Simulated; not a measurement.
Write a Python script for the program's Python interface that makes a rigid scan of one bond length of CH6AsNO, SMILES OCN[AsH2]. Level of theory (for the species named): PBE, def2-SVP basis, multiplicity 1, D4 dispersion.

```tsv
atom	x (Å)	y (Å)	z (Å)
O	-0.8332	1.6437	-0.6967
C	-0.1061	0.7201	-0.0597
N	-0.4942	-0.6084	-0.5576
As	0.6328	-1.9378	0.3654
H	-1.8077	1.5627	-0.3942
H	0.9673	0.9508	-0.2732
H	-0.2372	0.7944	1.0441
H	-0.1577	-0.6498	-1.5605
H	0.2143	-1.3761	1.8315
H	1.9047	-1.1507	0.3038
```

The script, `scan_ch6asno.py`:
```python
"""Stretching a bond of CH6AsNO, the rest held rigid."""

import dft as az
import numpy as np

ch6asno = (
    az.Crystal.molecule()
    .atom("O", (-0.8332, 1.6437, -0.6967))
    .atom("C", (-0.1061, 0.7201, -0.0597))
    .atom("N", (-0.4942, -0.6084, -0.5576))
    .atom("As", (0.6328, -1.9378, 0.3654))
    .atom("H", (-1.8077, 1.5627, -0.3942))
    .atom("H", (0.9673, 0.9508, -0.2732))
    .atom("H", (-0.2372, 0.7944, 1.0441))
    .atom("H", (-0.1577, -0.6498, -1.5605))
    .atom("H", (0.2143, -1.3761, 1.8315))
    .atom("H", (1.9047, -1.1507, 0.3038))
)

symbols = [site.symbol for site in ch6asno.cartesian_sites]
start = np.array([site.position_ang for site in ch6asno.cartesian_sites])
axis = (start[3] - start[2]) / np.linalg.norm(start[3] - start[2])
moving = [3, 8, 9]
lengths, energies = [1.735, 1.814, 1.893, 1.972, 2.051, 2.13, 2.209, 2.327], []
for length in lengths:
    xyz = start.copy()
    xyz[moving] += (length - np.linalg.norm(start[3] - start[2])) * axis
    point = az.Crystal.molecule()
    for symbol, place in zip(symbols, xyz):
        point = point.atom(symbol, place.tolist())
    job = point.calculation()
    job = job.basis(gaussian="def2-SVP").functional("PBE", dispersion="d4")
    summary = job.run().report
    energies.append(summary["free_energy_ev"])
    print(f"r = {length:6.3f} A  E = {energies[-1]:.5f} eV  <S^2> = {abs(summary['mean_field']['state']['spin_squared']):.3f}")

# quartic fit about the minimum
fit = np.polynomial.Polynomial.fit(lengths, np.array(energies) - min(energies), 4).convert()
roots = [r.real for r in fit.deriv().roots() if abs(r.imag) < 1e-9 and fit.deriv(2)(r.real) > 0]
r_e = min(roots, key=lambda r: abs(r - lengths[int(np.argmin(energies))]))
print(f"minimum of the fit at {r_e:.4f} A, force constant {fit.deriv(2)(r_e):.2f} eV/A^2")
```

```console
$ python scan_ch6asno.py
r =  1.735 A  E = -65486.23319 eV  <S^2> = 0.000
r =  1.814 A  E = -65486.53124 eV  <S^2> = 0.000
r =  1.893 A  E = -65486.65140 eV  <S^2> = 0.000
r =  1.972 A  E = -65486.64950 eV  <S^2> = 0.000
r =  2.051 A  E = -65486.56510 eV  <S^2> = 0.000
r =  2.130 A  E = -65486.42627 eV  <S^2> = 0.000
r =  2.209 A  E = -65486.25307 eV  <S^2> = 0.000
r =  2.327 A  E = -65485.96062 eV  <S^2> = 0.000
minimum of the fit at 1.9297 A, force constant 16.58 eV/A^2
```

The settings weren't tested for convergence. The rest of the molecule is held rigid at a force-field or estimated start geometry, and the basis set is modest; single-reference methods fail as a bond breaks. The orbitals are restricted, so S² is zero by construction. It ran for 38 s on 1 thread of Arm Neoverse N1, on a shared host, peak memory 0.21 GiB.
